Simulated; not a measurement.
**GeH4N: search for lower mean-field states in Python**

The task is a search for lower mean-field states, for GeH4N.

Program: the Python package of the program. Level of theory: Hartree-Fock/def2-TZVP. These are calculated values, not measurements.

**1. The system**

Bond lengths: N1–Ge2 1.924 Å, N1–H3 0.985 Å, Ge2–H4 1.492 Å, Ge2–H5 1.561 Å, Ge2–H6 1.560 Å. Angles: N1–Ge2–H4 110.1°, N1–Ge2–H5 108.4°, N1–Ge2–H6 110.3°, H4–Ge2–H5 107.3°, H4–Ge2–H6 111.3°, H5–Ge2–H6 109.4°, Ge2–N1–H3 103.4°.

geh4n.xyz, read by the script:

```xyz
6

N     0.47640   -1.35580    0.49980
Ge   -0.27460    0.24570   -0.25810
H     1.15690   -1.01500    1.12520
H    -1.33900   -0.10470   -1.24340
H     0.85000    0.99490   -1.03860
H    -0.82770    1.17090    0.86890
```

**2. The script**

The input, states_geh4n.py:

```python
"""Restricted and unrestricted solutions of GeH4N, stretched and not."""

import dft
import numpy as np


def main() -> None:
    geh4n = dft.Crystal.molecule_from_extxyz("geh4n.xyz")
    symbols = [site.symbol for site in geh4n.cartesian_sites]

    start = np.array([site.position_ang for site in geh4n.cartesian_sites])
    for factor in [1.0, 1.25, 1.6]:
        xyz = (start - start.mean(axis=0)) * factor
        scaled = dft.Crystal.molecule()
        for symbol, place in zip(symbols, xyz):
            scaled = scaled.atom(symbol, place.tolist())
        calculation = (
            scaled.calculation()
            .basis(gaussian="def2-TZVP")
            .functional("HF")
            .spin("collinear", total=1)
        )
        for search in ("off", "standard"):
            try:
                summary = calculation.scf(lower_state_search=search).run(threads=1).report
            except dft.DftError as error:
                print(f"x{factor} search {search}: {type(error).__name__}")
                continue
            state = summary["mean_field"]["state"]
            print(f"all distances x{factor}, search {search:8s} E = {summary['free_energy_ev']:.5f} eV  <S^2> = {abs(state['spin_squared']):.3f}  other states met: {len(summary['mean_field']['others'])}")


if __name__ == "__main__":
    main()
```

**3. Launch**

Launch:

```console
$ python states_geh4n.py
```

Standard output:

```text
all distances x1.0, search off      E = -58017.77571 eV  <S^2> = 0.761  other states met: 0
all distances x1.0, search standard E = -58017.77571 eV  <S^2> = 0.761  other states met: 0
all distances x1.25, search off      E = -58013.41533 eV  <S^2> = 1.287  other states met: 0
all distances x1.25, search standard E = -58013.41533 eV  <S^2> = 1.287  other states met: 5
all distances x1.6, search off      E = -58008.44944 eV  <S^2> = 3.340  other states met: 0
all distances x1.6, search standard E = -58008.44944 eV  <S^2> = 3.340  other states met: 7
```

Wall time 43 s (1 thread of Arm Neoverse V1, shared host); peak memory 0.35 GiB.

**4. The runs side by side**

From the records of these 6 runs:

```csv
run,search,energy from run 2 (eV),<S²>,SCF cycles,CPU time (s)
1,off,0.0000,0.76,17,1.5
2,standard,0.0000,0.76,61,4.6
3,off,4.3604,1.29,18,1.7
4,standard,4.3604,1.29,210,13
5,off,9.3263,3.34,22,1.7
6,standard,9.3263,3.34,309,19
```

**5. Results**

| quantity | value |
| --- | --- |
| lower state found by the search | none |
| runs compared | 6 |

**Reading.** The search finds no state below that of the single start. The dearest, run 6, took some 13 times as long as run 1. Notes:
- The count of other states can hold repeated and symmetry-equivalent ends of the search; scaling all distances is a test, and for more than two atoms no physical path.
- The structure is a rough, unrelaxed start.
- The species is open-shell (spin multiplicity 2).
- The expectation value of S² is noticeably off S(S+1) in at least one run, so that state is spin-contaminated.
